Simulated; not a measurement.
# N₂ on a two-dimensional sheet of CdTe of the honeycomb type: a line through an energy map, part 2 of 2

One line of a two-coordinate grid on N₂ on a two-dimensional sheet of CdTe of the honeycomb type (2 atoms of substrate and one adsorbate in a 1 × 1 cell): tilt of the N3-N4 axis from the surface normal is varied, at height of N3 above the plane of Cd1 = 1.82 Å.

DFT PBE+D3(BJ), scalar-relativistic, plane waves, PAW. Earlier steps stand in the parts before.

### 7 The run at (75°, 1.82 Å)

Input file input.yaml:

```yaml
crystal:
  lattice:
    - [4.6795456518, 0.0, 0.0]
    - [-2.3397728259, 4.0526054126, 0.0]
    - [0.0, 0.0, 18.5299552289]
  atoms:
    - { symbol: Cd, position: [0.3333333333, 0.6666666667, 0.2444666041] }
    - { symbol: Te, position: [0.6666666667, 0.3333333333, 0.2158666845] }
    - { symbol: "N", position: [0.0, 0.5, 0.3426859456] }
    - { symbol: "N", position: [-0.2669484974, 0.3665256215, 0.3583296601] }
basis:
  ecutwfc: 420
kpoints:
  mp_grid: { grid: [6, 6, 1] }
hamiltonian:
  xc: pbe
  pseudopotentials: { kind: paw, paw: { folder: soft_1 } }
  dispersion: d3bj
scf:
  occupations: { method: gaussian, width: 0.05 }
output:
  forces: true
  eigenvalues: true
efield:
  axis: 3
  dipole_correction: true
  ramp_width: 0.04
```

On the command line:

```bash
$ dft run input.yaml --threads 1 --pin off --max-ram 3072MiB --backend cpu --events-out ev --progress --plain --runs-dir out
```

The log of the run, shortened:

```text
[...]
SCF converged after 10 iterations
Free energy (F): -16001.609468 eV
[...]
E sigma→0 (E₀):  -16001.609468 eV
Fermi energy:    -1.406145 eV
Dipole field:    D = 0.094025 V/Å  (p = 0.182597 e·Å, saw-weighted, corrected)
Work function:   Φ+ = 3.6467 eV   Φ− = 5.3889 eV
Levels:          The Fermi level and band energies are counted from a zero that moves with the ramp; work functions are not
[...]
--- Forces (eV/Å), atoms counted from 1 ---
  atom   1  Cd     0.80721993     0.46604864    -1.04508389
  atom   2  Te    -1.44506687    -0.83430975    -3.64445952
  atom   3  N     -0.61075958    -0.35262221     3.36244914
  atom   4  N      1.24861774     0.72088979     1.32711735
[...]
--- Band table (eV; the first three rows and the last of 13) ---
[...]
```

It took 7.3 s on 1 thread of Intel Xeon 6975P-C (Granite Rapids), shared host; peak memory 0.55 GiB.

Read from this run: gap on the mesh 0.43 eV (a mesh can miss band crossings, so it may be none); dipole along +c 0.183 e·Å per cell.

### 8 Grid point (90°, 1.82 Å)

input.yaml, as its differences from that of step 7:

```diff
@@ -9,3 +9,3 @@
     - { symbol: "N", position: [0.0, 0.5, 0.3426859456] }
-    - { symbol: "N", position: [-0.2669484974, 0.3665256215, 0.3583296601] }
+    - { symbol: "N", position: [-0.2763654208, 0.3618171552, 0.3426859456] }
 basis:
@@ -23,2 +23,6 @@
   eigenvalues: true
+  write_density: true
+  write_potential: true
+  elf: true
+  volumetric_format: npy
 efield:
```

On the command line:

```bash
$ dft run input.yaml --threads 1 --pin off --max-ram 3072MiB --backend cpu --events-out ev --progress --plain --runs-dir out
```

The log of the run:

```text
Warning: RAYON_NUM_THREADS=1 ignored (pool sized by the plan → 1); use --threads N
Engine: dft, x86_64-unknown-linux-gnu
Pseudopotentials: kind: paw
Pseudopotential: Cd, paw, valence charge 20, recommended cutoff 420 eV (normal), <dir>
Pseudopotential: Te, paw, valence charge 16, recommended cutoff 420 eV (normal), <dir>
Pseudopotential: N, paw, valence charge 5, recommended cutoff 420 eV (normal), <dir>
Functional definition: PBE
  parameter kappa = 0.804
  parameter beta = 0.06672455060314922
  exchange = pbe_x(kappa = kappa, mu = beta*pi^2/3)
  correlation = pbe_c(beta = beta)
Crystal: 4 atoms, lattice volume = 351.409 Å³
Basis set: ecut = 420 eV, 6823 PW (Γ), exchange–correlation on 64×64×250 points (8 copies of the dense FFT grid, shifted against one another)
Bands: 28, of which v1, the nominal top of the filled ones, is band 23 counted from 1 (22 counted from 0)
Symmetry: 2 space group operations
Space group: Cm (ITA 8), of the structure as read, at distance tolerance 7.1e-5 Å
k-points: 13 of 36 (time reversal used)
Non-local potential: Cd, projectors of the file, l = 0: 3, l = 1: 2, l = 2: 2, l = 3: 1
Non-local potential: Te, projectors of the file, l = 0: 2, l = 1: 2, l = 2: 2, l = 3: 1
Non-local potential: N, projectors of the file, l = 0: 2, l = 1: 2, l = 2: 1
PAW form: soft (Blöchl's): semilocal exchange-correlation on the pseudo side does not see the compensation charge
PAW one-centre angular grid: Cd, 590 points (default); XC on 64 Gauss nodes
PAW one-centre angular grid: Te, 590 points (default); XC on 64 Gauss nodes
PAW one-centre angular grid: N, 110 points (default); XC on 64 Gauss nodes
Initial density: superposition of atomic densities (neutral atoms: chi_scale 0, normalization atom)
Initial wavefunctions: pseudopotential atomic-orbital guess
Functional: x = pbe(κ = 0.804, μ = 0.2195149727645171), c = pbe(β = 0.06672455060314922)
SCF iter   1: F=—  HF=-16002.617534 eV  |F-HF|=—  |Δ(HF+E_count)|=         —  Δρ=3.90e-2  dr2=5.63e0  ethr=3.10e-3  p=-0.000 e·Å  D=-4.36e-6 V/Å  ΔV_dip=0.00 eV  dr2_dipole=1.05e-1  V_vac-E_F(+/−)=5.36/5.36 eV  ⟨swp⟩=10.7  Hψ=2116  notcnv=0
efield: sawtooth ramp at fractional position 0.7593 (placed from the atoms, in the widest stretch of the axis that holds none; the zero of the levels goes with the place), width 0.0400; the density the first Hamiltonian is built on has a dipole p = -0.000 e·Å; the dipole correction subtracts the counter field D = -4.36e-6 V/Å, which shifts the + side's vacuum level by +0.00 eV against the − side's; the planar-averaged density in the ramp window peaks in size at 2.2e-6 e/Å³
preconditioner: auto → Resta (q_TF=auto, 1.944 Å⁻¹)  ε∞=2.1  [insulator: Δε(μ)=0.228 eV  Ē_g=9.855 eV  σ=0.050 eV  W_gap=1.00  n_scr=52 (ndim 8)  ℏωp=10.1 eV  f_vac=0.704  D(μ)=0.01/eV (n_scr^D=0)  ε∞_Penn≈2.1  vacuum switching on, ρ_ref=7.0e-3 e/Å³]
SCF iter   2: F=—  HF=-16001.668418 eV  |F-HF|=—  |Δ(HF+E_count)|=   9.49e-1  Δρ=2.16e-2  dr2=2.84e0  ethr=3.10e-3  p=-0.173 e·Å  D=-8.89e-2 V/Å  ΔV_dip=1.65 eV  dr2_dipole=5.35e-1  V_vac-E_F(+/−)=5.95/4.31 eV  ⟨swp⟩=4.5  Hψ=802  notcnv=0  defer=12
SCF iter   3: F=—  HF=-16001.152394 eV  |F-HF|=—  |Δ(HF+E_count)|=   5.16e-1  Δρ=1.14e-2  dr2=3.90e-1  ethr=3.10e-3  p=0.090 e·Å  D=4.62e-2 V/Å  ΔV_dip=-0.86 eV  dr2_dipole=2.17e-2  V_vac-E_F(+/−)=4.51/5.37 eV  ⟨swp⟩=3.7  Hψ=685  notcnv=0  defer=12
SCF iter   4: F=—  HF=-16001.089562 eV  |F-HF|=—  |Δ(HF+E_count)|=   6.28e-2  Δρ=4.73e-3  dr2=4.39e-2  ethr=8.48e-4  p=0.077 e·Å  D=3.98e-2 V/Å  ΔV_dip=-0.74 eV  dr2_dipole=1.93e-4  V_vac-E_F(+/−)=4.47/5.21 eV  ⟨swp⟩=2.5  Hψ=710  notcnv=0  defer=12
SCF iter   5: F=—  HF=-16001.084287 eV  |F-HF|=—  |Δ(HF+E_count)|=   5.28e-3  Δρ=2.24e-3  dr2=1.42e-2  ethr=9.54e-5  p=0.077 e·Å  D=3.95e-2 V/Å  ΔV_dip=-0.73 eV  dr2_dipole=8.12e-5  V_vac-E_F(+/−)=4.43/5.17 eV  ⟨swp⟩=2.2  Hψ=589  notcnv=0  defer=12
SCF iter   6: F=—  HF=-16001.082207 eV  |F-HF|=—  |Δ(HF+E_count)|=   2.08e-3  Δρ=4.47e-4  dr2=1.05e-3  ethr=3.08e-5  p=0.086 e·Å  D=4.45e-2 V/Å  ΔV_dip=-0.83 eV  dr2_dipole=9.92e-5  V_vac-E_F(+/−)=4.36/5.18 eV  ⟨swp⟩=2.0  Hψ=562  notcnv=0  defer=12
SCF iter   7: F=—  HF=-16001.082248 eV  |F-HF|=—  |Δ(HF+E_count)|=   4.08e-5  Δρ=1.72e-4  dr2=1.23e-4  ethr=2.28e-6  p=0.084 e·Å  D=4.31e-2 V/Å  ΔV_dip=-0.80 eV  dr2_dipole=1.51e-5  V_vac-E_F(+/−)=4.38/5.17 eV  ⟨swp⟩=2.0  Hψ=383  notcnv=0  defer=12
SCF iter   8: F=—  HF=-16001.082277 eV  |F-HF|=—  |Δ(HF+E_count)|=   2.85e-5  Δρ=5.30e-5  dr2=1.03e-5  ethr=2.68e-7  p=0.085 e·Å  D=4.36e-2 V/Å  ΔV_dip=-0.81 eV  dr2_dipole=6.67e-7  V_vac-E_F(+/−)=4.37/5.18 eV  ⟨swp⟩=2.2  Hψ=406  notcnv=0  defer=12
SCF iter   9: F=—  HF=-16001.082257 eV  |F-HF|=—  |Δ(HF+E_count)|=   1.97e-5  Δρ=9.28e-6  dr2=3.13e-7  ethr=2.24e-8  p=0.085 e·Å  D=4.37e-2 V/Å  ΔV_dip=-0.81 eV  dr2_dipole=4.82e-9  V_vac-E_F(+/−)=4.37/5.18 eV  ⟨swp⟩=2.0  Hψ=519  notcnv=0  defer=12
SCF iter  10: F=-16001.082257 eV  HF=-16001.082257 eV  |F-HF|=1.50e-8  |Δ(HF+E_count)|=   3.49e-7  Δρ=1.95e-6  dr2=1.47e-8  ethr=2.17e-10  p=0.085 e·Å  D=4.37e-2 V/Å  ΔV_dip=-0.81 eV  dr2_dipole=7.20e-13  V_vac-E_F(+/−)=4.37/5.18 eV  ⟨swp⟩=19.9  Hψ=3228  notcnv=0
SCF 1 converged in 10 iterations: F = -16001.082257 eV  dr2 = 1.47e-8
WARN: The output density's exchange-correlation potential varies sharply where the density is thin. Do not read a vacuum level from v_tot or v_xc, or from such a field of the output density. On a cell that repeats whose density bears no net charge and no dipole along the vacuum's axis use v_es (v_loc + v_h of the components); under efield.dipole_correction with no amplitude use v_es + v_field, which holds any external_charges[].barrier, or the levels of the report's work_function block, which leave it out; under a non-zero efield.amplitude the vacuum is tilted and has no level; on a cell that repeats and bears such a dipole with no correction it is tilted too, and efield.dipole_correction with no amplitude gives each side of its ramp a level where efield: is served; in a cell that repeats whose density bears a net charge (total_charge, or a fill off its count) it is curved and has none; of a slab under crystal.periodic whose density bears no net charge use v_es, which has a level on each side, short of where the two are joined; of another it falls or rises all the way out and has none; of a slab beside external_charges read slab_vacuum_level instead, which it has where they leave it neutral. The grid or the basis barely resolves most such structure, and the values can differ between equally converged runs; as a rule a tighter scf.convergence.dr2_threshold does not remove it. Where the density itself ripples (under the LDA too) a higher basis.ecutwfc lessens it. The files hold the spikes' plane waves up to the density's cutoff. Files: v_tot_of_output_density and the like, and their columns of v_z.tsv (output.write_potential); v_xc_of_output_density and the like, and their columns of v_comp_z.tsv (output.write_potential_components). Measured: with its Gaussian average of σ = 0.25 Å subtracted twice, the exchange-correlation potential is over 0.1 eV at 264 of the grid points where the equally averaged density (valence and model cores) is under 1e-3 e/Å³, and 0.817 eV at the most among them, at an averaged density of 9.9e-4 e/Å³. The input density's (outcome.potential() and, of a run that writes arrays, v_tot and v_xc) is over 0.1 eV, so measured, at 269 points of its own thin density, 0.818 eV at the most. See output.write_potential in the manual, Limitations
SCF converged after 10 iterations
Free energy (F): -16001.082257 eV
Harris-Foulkes:  -16001.082257 eV  (|F-HF|=1.50e-8)
Internal energy: -16001.079193 eV  (E = F + TS)
E sigma→0 (E₀):  -16001.080725 eV
Entropy (-TS):   -0.003065 eV (-0.766 meV/atom)
Fermi energy:    -1.651478 eV
Dipole field:    D = 0.043745 V/Å  (p = 0.084953 e·Å, saw-weighted, corrected)
Work function:   Φ+ = 4.3669 eV   Φ− = 5.1776 eV
Levels:          The Fermi level and band energies are counted from a zero that moves with the ramp; work functions are not
--- Per-component energies (eV) ---
  E_band       = -1263.494831
  E_kinetic    = 867.211697
  E_local      = -26984.123507  (includes V_loc(G=0)·N_el)
  E_nonlocal   = 261.172771
  E_hartree    = 13015.742904
  E_xc         = -394.508360
  E_vxc        = -443.765834  (∫ρ·V_xc dr)
  E_paw        = -9028.053608  (= ΣΔE_a)
  E_vpaw       = -996.357981  (= ΣTr[D̂ρ^β])
  E_aug_tail   = 0.002049  (compensation charges beyond the density's cutoff)
  E_efield     = 0.001858  (sawtooth field / dipole correction)
  E_vefield    = 0.876443  (∫n·V_field dr)
  E_ewald      = 6261.999565
  E_disp       = -0.524562  (pairwise vdW)
  E_smearing   = -0.003065  (= −TS)
  E_closure    = -0.000000  (closes the sum)
  Σ components = -16001.082257   (vs F -16001.082257, Δ=0.00e0)
--- Forces (eV/Å), atoms counted from 1 ---
  atom   1  Cd     0.74368820     0.42936858    -0.98066726
  atom   2  Te    -1.77979599    -1.02756569    -4.24680976
  atom   3  N      1.55558891     0.89811968     3.10644280
  atom   4  N     -0.51948613    -0.29992546     2.12107267
  max |Σ_I F_I| component: 3.85e-5 eV/Å
--- Band table (eV; the first three rows and the last of 13) ---
  k-point 0: bands = ["-104.5979", "-65.6652", "-65.6601", "-65.6504", "-38.1220", "-38.1185", "-38.0277", "-38.0058", "-37.9969", "-25.3675", "-13.5736", "-12.0478", "-10.8696", "-10.8013", "-10.4795", "-10.3979", "-10.2299", "-8.8757", "-8.8068", "-8.1220", "-2.8864", "-2.8420", "-1.9055", "-1.7306", "-0.0381", "0.8394", "2.2015", "2.6630"]
  k-point 1: bands = ["-104.5979", "-65.6652", "-65.6601", "-65.6504", "-38.1221", "-38.1184", "-38.0277", "-38.0058", "-37.9969", "-25.3658", "-13.5135", "-12.0588", "-10.8384", "-10.7595", "-10.5334", "-10.4057", "-10.2017", "-8.9353", "-8.7629", "-8.0312", "-4.1267", "-3.1395", "-1.7758", "-0.9776", "-0.0521", "1.2117", "2.2422", "2.6595"]
  k-point 2: bands = ["-104.5979", "-65.6652", "-65.6601", "-65.6504", "-38.1223", "-38.1184", "-38.0277", "-38.0058", "-37.9968", "-25.3625", "-13.3940", "-12.0806", "-10.7746", "-10.6694", "-10.5989", "-10.3977", "-10.1507", "-9.0704", "-8.6700", "-7.8850", "-5.4472", "-3.6000", "-1.7364", "-0.7181", "0.1155", "1.3448", "2.3104", "3.3378"]
  k-point 12: bands = ["-104.5979", "-65.6652", "-65.6601", "-65.6504", "-38.1219", "-38.1187", "-38.0276", "-38.0057", "-37.9971", "-25.3588", "-13.3549", "-12.1412", "-10.7187", "-10.7001", "-10.5329", "-10.5077", "-10.0850", "-9.0325", "-8.8132", "-7.6277", "-5.6891", "-3.6658", "-2.2484", "-0.1150", "0.4841", "0.5523", "2.6089", "3.8186"]
```

Run time: 7.8 s. Hardware: 1 thread of Intel Xeon 6975P-C (Granite Rapids), shared host; peak memory 0.51 GiB.

Read from this run: work function 4.37 eV (top face), 5.18 eV (bottom face); dipole along +c 0.085 e·Å per cell.

Plane-averaged electrostatic potential energy of an electron across the slab, counted from the Fermi level:

(z (Å), V (eV)): (0.00, 5.18), (0.30, 5.17), (0.59, 5.17), (0.89, 5.16), (1.19, 5.15), (1.48, 5.11), (1.78, 5.04), (2.08, 4.88), (2.37, 4.55), (2.67, 3.85), (2.96, 2.35), (3.26, -0.92), (3.56, -3.86), (3.85, -5.57), (4.15, -7.32), (4.45, -8.59), (4.74, -6.71), (5.04, -3.06), (5.34, -0.50), (5.63, 0.61), (5.93, -1.72), (6.23, -4.08), (6.52, -3.45), (6.82, -0.01), (7.12, 3.07), (7.41, 3.91), (7.71, 4.21), (8.00, 4.31), (8.30, 4.35), (8.60, 4.36), (8.89, 4.36), (9.19, 4.37), (9.49, 4.37), (9.78, 4.37), (10.08, 4.37), (10.38, 4.37), (10.67, 4.37), (10.97, 4.37), (11.27, 4.37), (11.56, 4.37), (11.86, 4.37), (12.16, 4.37)

The maps below are laid out on this run's own conventional cell (a, b, c = 8.105, 4.680, 18.530 Å).

Density in a lattice plane of the grid's cell (edges 8.11 and 18.53 Å, at 0.500 of the third edge), which holds Cd and Te and N.

Values in e/Å³, 12 rows by 6 columns:
```
 0.00  0.01  0.00  0.00  0.00  0.00
 0.11  0.85  0.10  0.01  0.02  0.08
 0.31  3.60  0.14  0.01  0.13 24.34
 3.55  3.64  0.02  0.00  0.01  0.09
 0.06  0.04  0.00  0.00  0.00  0.01
 0.00  0.00  0.00  0.00  0.00  0.00
 0.00  0.00  0.00  0.00  0.00  0.00
 0.00  0.00  0.00  0.00  0.00  0.00
 0.00  0.00  0.00  0.00  0.00  0.00
 0.00  0.00  0.00  0.00  0.00  0.00
 0.00  0.00  0.00  0.00  0.00  0.00
 0.00  0.00  0.00  0.00  0.00  0.00
```
Columns run along the first of these edges and rows up along the second, over one cell in 6 and 12 even steps from the bottom left corner. Atoms in the plane (fractional): Cd at (0.83, 0.76), Te at (0.17, 0.78), N at (0.00, 0.66), N at (0.14, 0.66).

ELF in the same plane.

Ten even steps from '0' (0.00) to '9' (0.94):
```
0132000000
0576100000
3788200010
6206200132
3435101285
6451000121
1596000009
7384000007
1000000001
0000000000
0000000000
0000000000
0000000000
0000000000
0000000000
0000000000
0000000000
0000000000
0000000000
0000000000
```
Columns run along the first of these edges and rows up along the second, over one cell in 10 and 20 even steps from the bottom left corner. Atoms in the plane (fractional): Cd at (0.83, 0.76), Te at (0.17, 0.78), N at (0.00, 0.66), N at (0.14, 0.66).

Both are smooth fields of the valence electrons: close to the nuclei they are not physical.

Outside the cores ELF peaks at 0.96 beside N, off the lines to its neighbours, 0.7 Å from N; 0.87 beside Te, off the lines to its neighbours, 1.5 Å from Te; 0.85 between the atoms, 0.6 Å from N.

### 9 What came out

What follows sums up all 2 parts.

| tilt of the N3-N4 axis from the surface normal (°) | step | energy (eV) | slope (eV per °) | band gap on the k-mesh (eV) | dipole moment (e·Å) |
| --- | --- | --- | --- | --- | --- |
| 0 | 3 | 0.21 | −0.013 | 0.54 | 0.091 |
| 15 | 4 | 0.05 | −0.008 | 0.86 | 0.076 |
| 30 | – | 0.00 | 0.001 | 1.13 | 0.085 |
| 45 | 5 | 0.10 | 0.013 | 1.23 | 0.116 |
| 60 | 6 | 0.40 | 0.027 | 1.00 | 0.167 |
| 75 | 7 | 0.86 | 0.032 | 0.43 | 0.183 |
| 90 | 8 | 1.39 | 0.042 | 0.00 | 0.085 |

Energies count from the lowest point of the line. Rows without a step come from runs not printed here or follow by symmetry. Slopes come from the forces (and the stress, where the cell changes), not from differences of energies.

**Reading.** The lowest point computed on the line is at 30°. A fit to energies and slopes at the lowest point and its two neighbours puts the minimum at 28.6°, with a curvature of about 0.00066 eV per °². The well is lopsided: two grid steps out, the energy rises by 0.21 eV towards smaller values and 0.40 eV towards larger ones. The highest point computed, at 90°, lies 1.39 eV above the lowest. The gap on the mesh reads zero on part of the line; semilocal functionals close small gaps early. This is one cut through a surface in two coordinates; the map's lowest point lies off it. The gap on the mesh closes on part of the grid. Spin-orbit coupling is left out, which matters for the bands of Te.
